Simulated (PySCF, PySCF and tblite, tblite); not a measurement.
# C₆H₉N: a scan of pseudorotation, part 3 of 4

PySCF and tblite. Atoms count from 0.

## 14. Couplings, coordinate held at 0: B3LYP/6-31G*+pcJ-1

Job settings and geometry (Å):

```
{"job": {"kind": "j", "xc": "B3LYP", "basis": {"default": "6-31G*", "H": "pcJ-1"}, "nuclei": ["H"], "every": 4, "pop": false}, "charge": 0, "multiplicity": 1}
N      3.168852     0.653043     0.342700
C      2.114910     0.592668    -0.097290
C      0.776959     0.503604    -0.623709
C     -0.235179     1.181862     0.331371
C     -0.994008     0.026098     0.980727
C     -1.068593    -1.012585    -0.133585
C      0.335038    -0.975439    -0.736488
H      0.772167     0.992656    -1.602411
H      0.263592     1.815202     1.064896
H     -0.920597     1.803917    -0.245798
H     -1.973708     0.329954     1.346070
H     -0.420317    -0.374443     1.818105
H     -1.808778    -0.709996    -0.876769
H     -1.332427    -2.003458     0.231931
H      1.006675    -1.605138    -0.149429
H      0.357872    -1.325922    -1.767305
```

What it wrote:

```text
coarse grid: 13160 points
cycle   1  E = -288.7832535000  dE =  8.638e-01  |g| = 5.329e-01  |ddm| = 3.573e+00
cycle   2  E = -288.6289084885  dE =  1.543e-01  |g| = 9.919e-01  |ddm| = 1.499e+00
cycle   3  E = -288.8479484005  dE = -2.190e-01  |g| = 2.019e-01  |ddm| = 1.015e+00
cycle   4  E = -288.8572404133  dE = -9.292e-03  |g| = 5.254e-02  |ddm| = 2.041e-01
cycle   5  E = -288.8578656364  dE = -6.252e-04  |g| = 1.042e-02  |ddm| = 6.393e-02
cycle   6  E = -288.8578931544  dE = -2.752e-05  |g| = 1.937e-03  |ddm| = 1.366e-02
cycle   7  E = -288.8578941245  dE = -9.701e-07  |g| = 2.668e-04  |ddm| = 2.748e-03
final grid: 126592 points
cycle   8  E = -288.8041819919  dE = -4.428e-05  |g| = 6.550e-03  |ddm| = 2.709e-02
cycle   9  E = -288.8041741503  dE =  7.842e-06  |g| = 8.639e-03  |ddm| = 1.398e-02
cycle  10  E = -288.8041927589  dE = -1.861e-05  |g| = 1.745e-03  |ddm| = 8.565e-03
cycle  11  E = -288.8041933588  dE = -5.999e-07  |g| = 6.089e-04  |ddm| = 1.946e-03
cycle  12  E = -288.8041934376  dE = -7.880e-08  |g| = 9.006e-05  |ddm| = 5.127e-04
cycle  13  E = -288.8041934397  dE = -2.048e-09  |g| = 2.134e-05  |ddm| = 1.184e-04
cycle  14  E = -288.8041934398  dE = -1.087e-10  |g| = 4.340e-06  |ddm| = 2.680e-05
converged SCF energy = -288.8041934398

Indirect spin-spin couplings (Hz)
  i      j    bonds     total        FC       PSO       DSO        SD
  7 H    8 H    3      1.706     2.157     1.089    -1.541         -
  7 H    9 H    3     13.267    12.938    -0.412     0.742         -
  7 H   10 H    4     -0.240     0.217     1.146    -1.603         -
  7 H   11 H    4     -1.190    -0.615     1.376    -1.951         -
  7 H   12 H    4     -0.204    -0.212     0.025    -0.016         -
  7 H   13 H    4     -1.352    -0.814     1.306    -1.845         -
  7 H   14 H    3      8.126     8.807     1.537    -2.217         -
  7 H   15 H    3     11.119    10.839    -0.280     0.561         -
  8 H    9 H    2    -14.054   -13.744     1.798    -2.108         -
  8 H   10 H    3      0.243     0.565     0.747    -1.069         -
  8 H   11 H    3      8.528     8.408    -0.102     0.222         -
  8 H   12 H    4     -0.889    -0.331     1.260    -1.818         -
  8 H   13 H    4      0.896     1.423     1.315    -1.843         -
  8 H   14 H    4     -0.366    -0.024     0.758    -1.101         -
  8 H   15 H    4     -1.039    -0.459     1.407    -1.987         -
  9 H   10 H    3      7.502     7.418    -0.005     0.088         -
  9 H   11 H    3     12.999    13.872     1.774    -2.647         -
  9 H   13 H    4     -0.959    -0.403     1.241    -1.797         -
  9 H   14 H    4     -0.920    -0.334     1.402    -1.988         -
  9 H   15 H    4     -0.488    -0.168     0.732    -1.052         -
 10 H   11 H    2    -12.939   -12.583     1.874    -2.230         -
 10 H   12 H    3      6.002     6.002     0.128    -0.128         -
 10 H   13 H    3      0.541     0.843     0.682    -0.984         -
 10 H   14 H    4     -1.003    -0.463     1.218    -1.758         -
 10 H   15 H    4      0.920     1.456     1.330    -1.867         -
 11 H   12 H    3     13.232    14.143     1.836    -2.747         -
 11 H   13 H    3      6.145     6.125     0.090    -0.071         -
 11 H   15 H    4     -0.864    -0.297     1.269    -1.836         -
 12 H   13 H    2    -12.816   -12.449     1.891    -2.257         -
 12 H   14 H    3     13.012    13.871     1.752    -2.610         -
 12 H   15 H    3      8.377     8.302    -0.023     0.098         -
 13 H   14 H    3      7.942     7.821    -0.071     0.192         -
 13 H   15 H    3      0.220     0.568     0.785    -1.133         -
 14 H   15 H    2    -14.125   -13.828     1.773    -2.070         -
```

It took 23 s on 1 thread of Arm Neoverse V2, shared host; peak memory 0.89 GiB.

Key values: HOMO -8.48 eV, LUMO 0.54 eV; dipole 4.09 D.

## 15. Couplings, coordinate held at 72: B3LYP/6-31G*+pcJ-1

Job settings and geometry (Å):

```
{"job": {"kind": "j", "xc": "B3LYP", "basis": {"default": "6-31G*", "H": "pcJ-1"}, "nuclei": ["H"], "every": 4, "pop": false}, "charge": 0, "multiplicity": 1}
N      3.221757     1.081754    -0.561804
C      2.106182     0.831548    -0.590824
C      0.705723     0.505680    -0.604161
C     -0.028632     1.026908     0.642528
C     -1.260231     0.116990     0.785989
C     -1.027184    -1.080577    -0.152702
C      0.446174    -1.005608    -0.549360
H      0.257788     0.926679    -1.511295
H      0.624507     0.926404     1.510879
H     -0.296991     2.077869     0.543315
H     -2.170040     0.648827     0.509525
H     -1.372108    -0.209851     1.818989
H     -1.649527    -0.984032    -1.043374
H     -1.270501    -2.028820     0.323429
H      1.074877    -1.454131     0.221872
H      0.654630    -1.500204    -1.497194
```

What it wrote:

```text
coarse grid: 13160 points
cycle   1  E = -288.7853908421  dE =  8.599e-01  |g| = 5.276e-01  |ddm| = 3.595e+00
cycle   2  E = -288.6337189955  dE =  1.517e-01  |g| = 9.854e-01  |ddm| = 1.508e+00
cycle   3  E = -288.8487924603  dE = -2.151e-01  |g| = 1.989e-01  |ddm| = 1.027e+00
cycle   4  E = -288.8578027386  dE = -9.010e-03  |g| = 5.297e-02  |ddm| = 2.030e-01
cycle   5  E = -288.8584435419  dE = -6.408e-04  |g| = 1.099e-02  |ddm| = 6.720e-02
cycle   6  E = -288.8584745876  dE = -3.105e-05  |g| = 1.727e-03  |ddm| = 1.444e-02
cycle   7  E = -288.8584753601  dE = -7.725e-07  |g| = 1.995e-04  |ddm| = 2.482e-03
final grid: 126592 points
cycle   8  E = -288.8049772720  dE = -4.454e-05  |g| = 6.429e-03  |ddm| = 2.725e-02
cycle   9  E = -288.8049695617  dE =  7.710e-06  |g| = 8.500e-03  |ddm| = 1.367e-02
cycle  10  E = -288.8049875045  dE = -1.794e-05  |g| = 1.844e-03  |ddm| = 8.507e-03
cycle  11  E = -288.8049881883  dE = -6.838e-07  |g| = 5.963e-04  |ddm| = 2.060e-03
cycle  12  E = -288.8049882638  dE = -7.556e-08  |g| = 9.012e-05  |ddm| = 5.247e-04
cycle  13  E = -288.8049882659  dE = -2.110e-09  |g| = 1.890e-05  |ddm| = 1.184e-04
cycle  14  E = -288.8049882660  dE = -8.458e-11  |g| = 4.281e-06  |ddm| = 2.264e-05
converged SCF energy = -288.8049882660

Indirect spin-spin couplings (Hz)
  i      j    bonds     total        FC       PSO       DSO        SD
  7 H    8 H    3     12.210    13.008     1.771    -2.569         -
  7 H    9 H    3      8.524     8.340    -0.104     0.288         -
  7 H   10 H    4     -0.202    -0.205     0.016    -0.012         -
  7 H   11 H    4     -1.131    -0.571     1.345    -1.905         -
  7 H   13 H    4     -0.856    -0.324     1.258    -1.790         -
  7 H   14 H    3     12.684    13.514     1.822    -2.651         -
  7 H   15 H    3      6.322     6.201     0.028     0.093         -
  8 H    9 H    2    -14.041   -13.755     1.781    -2.067         -
  8 H   10 H    3      8.453     9.199     1.531    -2.278         -
  8 H   11 H    3     13.730    13.483    -0.355     0.602         -
  8 H   12 H    4     -1.086    -0.488     1.382    -1.980         -
  8 H   13 H    4     -0.509    -0.174     0.711    -1.046         -
  8 H   14 H    4      0.221    -0.088    -0.657     0.965         -
  8 H   15 H    4     -0.967    -0.425     1.251    -1.793         -
  9 H   10 H    3     11.134    10.950    -0.216     0.400         -
  9 H   11 H    3      1.831     2.364     1.125    -1.659         -
  9 H   12 H    4     -0.549    -0.216     0.727    -1.060         -
  9 H   13 H    4     -1.124    -0.542     1.379    -1.962         -
  9 H   14 H    4     -0.843    -0.288     1.283    -1.837         -
  9 H   15 H    4      0.917     1.448     1.339    -1.870         -
 10 H   11 H    2    -14.256   -13.913     1.895    -2.238         -
 10 H   12 H    3     13.482    13.258    -0.316     0.539         -
 10 H   13 H    3      1.743     2.294     1.150    -1.701         -
 10 H   14 H    4     -1.150    -0.559     1.349    -1.939         -
 11 H   12 H    3      8.192     8.960     1.565    -2.333         -
 11 H   13 H    3     11.113    10.943    -0.183     0.352         -
 11 H   14 H    4     -0.285    -0.243     0.032    -0.074         -
 11 H   15 H    4     -1.260    -0.691     1.311    -1.880         -
 12 H   13 H    2    -13.810   -13.462     1.891    -2.239         -
 12 H   14 H    3     13.104    13.969     1.764    -2.630         -
 12 H   15 H    3      7.812     7.710    -0.039     0.141         -
 13 H   14 H    3      8.658     8.565    -0.045     0.138         -
 13 H   15 H    3      0.233     0.575     0.780    -1.122         -
 14 H   15 H    2    -13.094   -12.789     1.791    -2.096         -
```

Wall time 23 s (1 thread of Arm Neoverse V2, shared host); peak memory 0.88 GiB.

This run: HOMO -8.47 eV, LUMO 0.65 eV; dipole 4.16 D.

## 16. Couplings, coordinate held at 144.1: B3LYP/6-31G*+pcJ-1

Job settings and geometry (Å):

```
{"job": {"kind": "j", "xc": "B3LYP", "basis": {"default": "6-31G*", "H": "pcJ-1"}, "nuclei": ["H"], "every": 4, "pop": false}, "charge": 0, "multiplicity": 1}
N      3.267720     0.852741    -0.268704
C      2.138009     0.739281    -0.406343
C      0.716596     0.575077    -0.556992
C     -0.049406     0.986548     0.711554
C     -1.346243     0.194707     0.592666
C     -0.874483    -1.180002     0.117941
C      0.329761    -0.904253    -0.798246
H      0.389724     1.193363    -1.399872
H      0.503283     0.670672     1.598321
H     -0.205107     2.063063     0.765132
H     -1.993057     0.653898    -0.157161
H     -1.892090     0.144608     1.533268
H     -1.660372    -1.727999    -0.399288
H     -0.560632    -1.773377     0.977504
H      1.163743    -1.563871    -0.557458
H      0.077673    -1.060261    -1.846831
```

What it wrote:

```text
coarse grid: 13160 points
cycle   1  E = -288.7843828403  dE =  8.622e-01  |g| = 5.304e-01  |ddm| = 3.587e+00
cycle   2  E = -288.6307529728  dE =  1.536e-01  |g| = 9.905e-01  |ddm| = 1.529e+00
cycle   3  E = -288.8484728663  dE = -2.177e-01  |g| = 2.000e-01  |ddm| = 1.042e+00
cycle   4  E = -288.8575895307  dE = -9.117e-03  |g| = 5.278e-02  |ddm| = 2.029e-01
cycle   5  E = -288.8582238409  dE = -6.343e-04  |g| = 1.087e-02  |ddm| = 6.627e-02
cycle   6  E = -288.8582540882  dE = -3.025e-05  |g| = 1.801e-03  |ddm| = 1.433e-02
cycle   7  E = -288.8582549253  dE = -8.370e-07  |g| = 2.216e-04  |ddm| = 2.529e-03
final grid: 126592 points
cycle   8  E = -288.8047228060  dE = -4.409e-05  |g| = 6.464e-03  |ddm| = 2.655e-02
cycle   9  E = -288.8047147268  dE =  8.079e-06  |g| = 8.612e-03  |ddm| = 1.370e-02
cycle  10  E = -288.8047332572  dE = -1.853e-05  |g| = 1.707e-03  |ddm| = 8.467e-03
cycle  11  E = -288.8047338320  dE = -5.748e-07  |g| = 5.935e-04  |ddm| = 1.944e-03
cycle  12  E = -288.8047339068  dE = -7.481e-08  |g| = 8.835e-05  |ddm| = 5.063e-04
cycle  13  E = -288.8047339088  dE = -2.021e-09  |g| = 1.844e-05  |ddm| = 1.200e-04
cycle  14  E = -288.8047339089  dE = -8.083e-11  |g| = 3.734e-06  |ddm| = 2.198e-05
converged SCF energy = -288.8047339089

Indirect spin-spin couplings (Hz)
  i      j    bonds     total        FC       PSO       DSO        SD
  7 H    8 H    3     12.315    13.114     1.769    -2.569         -
  7 H    9 H    3      7.895     7.699    -0.106     0.303         -
  7 H   11 H    4     -0.972    -0.456     1.221    -1.738         -
  7 H   12 H    4     -0.582    -0.282     0.708    -1.008         -
  7 H   13 H    4     -1.064    -0.491     1.389    -1.961         -
  7 H   14 H    3      7.872     8.548     1.536    -2.212         -
  7 H   15 H    3     13.293    12.956    -0.406     0.742         -
  8 H    9 H    2    -13.112   -12.804     1.786    -2.094         -
  8 H   10 H    3     13.543    14.438     1.813    -2.707         -
  8 H   11 H    3      6.343     6.304     0.079    -0.041         -
  8 H   12 H    4     -0.895    -0.333     1.263    -1.824         -
  8 H   14 H    4     -0.176    -0.162     0.024    -0.038         -
  8 H   15 H    4     -1.028    -0.448     1.368    -1.948         -
  9 H   10 H    3      6.181     6.154     0.096    -0.069         -
  9 H   11 H    3      0.480     0.768     0.674    -0.962         -
  9 H   12 H    4      0.889     1.421     1.325    -1.858         -
  9 H   13 H    4     -1.002    -0.451     1.234    -1.785         -
  9 H   14 H    4     -1.179    -0.610     1.341    -1.910         -
 10 H   11 H    2    -12.981   -12.617     1.893    -2.257         -
 10 H   12 H    3      8.413     8.348    -0.009     0.074         -
 10 H   13 H    3     12.742    13.628     1.791    -2.677         -
 10 H   14 H    4     -1.137    -0.551     1.345    -1.931         -
 10 H   15 H    4     -0.282    -0.236     0.051    -0.097         -
 11 H   12 H    3      0.238     0.599     0.802    -1.163         -
 11 H   13 H    3      7.756     7.669    -0.022     0.109         -
 11 H   15 H    4     -1.238    -0.667     1.316    -1.887         -
 12 H   13 H    2    -13.564   -13.214     1.890    -2.240         -
 12 H   14 H    3      1.775     2.297     1.105    -1.627         -
 12 H   15 H    3     10.954    10.777    -0.203     0.380         -
 13 H   14 H    3     13.683    13.426    -0.375     0.632         -
 13 H   15 H    3      8.463     9.218     1.548    -2.303         -
 14 H   15 H    2    -14.910   -14.625     1.781    -2.067         -
```

Wall time 22 s (1 thread of Arm Neoverse V2, shared host); peak memory 0.87 GiB.

In short: HOMO -8.46 eV, LUMO 0.60 eV; dipole 4.16 D.

## 17. Couplings, coordinate held at 215.9: B3LYP/6-31G*+pcJ-1

Job settings and geometry (Å):

```
{"job": {"kind": "j", "xc": "B3LYP", "basis": {"default": "6-31G*", "H": "pcJ-1"}, "nuclei": ["H"], "every": 4, "pop": false}, "charge": 0, "multiplicity": 1}
N      3.017217     0.052019     0.640353
C      2.038868     0.292266     0.099147
C      0.795681     0.588896    -0.569679
C     -0.217098     1.188570     0.434566
C     -1.235648     0.074006     0.728128
C     -0.611232    -1.202987     0.164790
C      0.143708    -0.712218    -1.064931
H      1.016022     1.275168    -1.392930
H      0.295727     1.502412     1.344528
H     -0.703383     2.065323     0.008681
H     -2.174415     0.281800     0.212517
H     -1.449089    -0.011359     1.791998
H     -1.355340    -1.960757    -0.074938
H      0.095311    -1.624345     0.881986
H      0.878104    -1.430520    -1.428056
H     -0.554284    -0.484837    -1.872257
```

What it wrote:

```text
coarse grid: 13160 points
cycle   1  E = -288.7832680230  dE =  8.655e-01  |g| = 5.314e-01  |ddm| = 3.565e+00
cycle   2  E = -288.6321899228  dE =  1.511e-01  |g| = 9.826e-01  |ddm| = 1.469e+00
cycle   3  E = -288.8475911115  dE = -2.154e-01  |g| = 2.038e-01  |ddm| = 9.904e-01
cycle   4  E = -288.8570255789  dE = -9.434e-03  |g| = 5.249e-02  |ddm| = 2.061e-01
cycle   5  E = -288.8576465224  dE = -6.209e-04  |g| = 9.768e-03  |ddm| = 6.196e-02
cycle   6  E = -288.8576703194  dE = -2.380e-05  |g| = 2.034e-03  |ddm| = 1.310e-02
cycle   7  E = -288.8576713993  dE = -1.080e-06  |g| = 2.776e-04  |ddm| = 2.989e-03
final grid: 126592 points
cycle   8  E = -288.8038540108  dE = -4.019e-05  |g| = 6.738e-03  |ddm| = 2.596e-02
cycle   9  E = -288.8038439874  dE =  1.002e-05  |g| = 9.293e-03  |ddm| = 1.457e-02
cycle  10  E = -288.8038650189  dE = -2.103e-05  |g| = 2.161e-03  |ddm| = 9.281e-03
cycle  11  E = -288.8038659926  dE = -9.736e-07  |g| = 4.987e-04  |ddm| = 2.110e-03
cycle  12  E = -288.8038660459  dE = -5.329e-08  |g| = 8.083e-05  |ddm| = 4.505e-04
cycle  13  E = -288.8038660475  dE = -1.651e-09  |g| = 2.190e-05  |ddm| = 1.147e-04
cycle  14  E = -288.8038660476  dE = -1.171e-10  |g| = 4.757e-06  |ddm| = 2.791e-05
converged SCF energy = -288.8038660476

Indirect spin-spin couplings (Hz)
  i      j    bonds     total        FC       PSO       DSO        SD
  7 H    8 H    3      1.908     2.368     1.097    -1.557         -
  7 H    9 H    3     11.213    10.934    -0.294     0.573         -
  7 H   10 H    4     -0.493    -0.197     0.707    -1.003         -
  7 H   11 H    4     -1.263    -0.699     1.388    -1.951         -
  7 H   12 H    4      0.434     0.948     1.317    -1.831         -
  7 H   13 H    4     -1.096    -0.523     1.325    -1.898         -
  7 H   14 H    3      0.369     0.629     0.728    -0.988         -
  7 H   15 H    3      8.833     8.651    -0.128     0.310         -
  8 H    9 H    2    -14.967   -14.671     1.788    -2.084         -
  8 H   10 H    3      8.242     8.976     1.519    -2.253         -
  8 H   11 H    3     11.300    11.080    -0.270     0.489         -
  8 H   12 H    4     -1.314    -0.753     1.305    -1.867         -
  8 H   13 H    4     -0.292    -0.267     0.002    -0.026         -
  8 H   14 H    4      0.366     0.877     1.210    -1.721         -
  8 H   15 H    4     -0.915    -0.340     1.363    -1.938         -
  9 H   10 H    3     13.297    13.074    -0.319     0.542         -
  9 H   11 H    3      1.854     2.397     1.135    -1.677         -
  9 H   13 H    4     -1.165    -0.571     1.354    -1.948         -
  9 H   14 H    4     -1.137    -0.581     1.328    -1.885         -
 10 H   11 H    2    -13.472   -13.124     1.882    -2.229         -
 10 H   12 H    3      7.700     7.619    -0.018     0.100         -
 10 H   13 H    3     12.768    13.633     1.765    -2.631         -
 10 H   14 H    4     -1.046    -0.501     1.228    -1.773         -
 11 H   12 H    3      0.234     0.590     0.785    -1.141         -
 11 H   13 H    3      8.630     8.532    -0.080     0.177         -
 11 H   14 H    4      0.755     1.285     1.320    -1.849         -
 11 H   15 H    4     -0.886    -0.313     1.279    -1.852         -
 12 H   13 H    2    -13.126   -12.786     1.843    -2.183         -
 12 H   14 H    3      0.512     0.778     0.642    -0.907         -
 12 H   15 H    3      6.133     6.119     0.117    -0.103         -
 13 H   14 H    3      6.323     6.246     0.003     0.074         -
 13 H   15 H    3     13.530    14.423     1.812    -2.705         -
 14 H   15 H    2    -13.028   -12.694     1.820    -2.154         -
```

Run time: 23 s. Hardware: 1 thread of Arm Neoverse V2, shared host; peak memory 0.86 GiB.

In short: HOMO -8.53 eV, LUMO 0.52 eV; dipole 3.95 D.

[end of part 3 of 4]
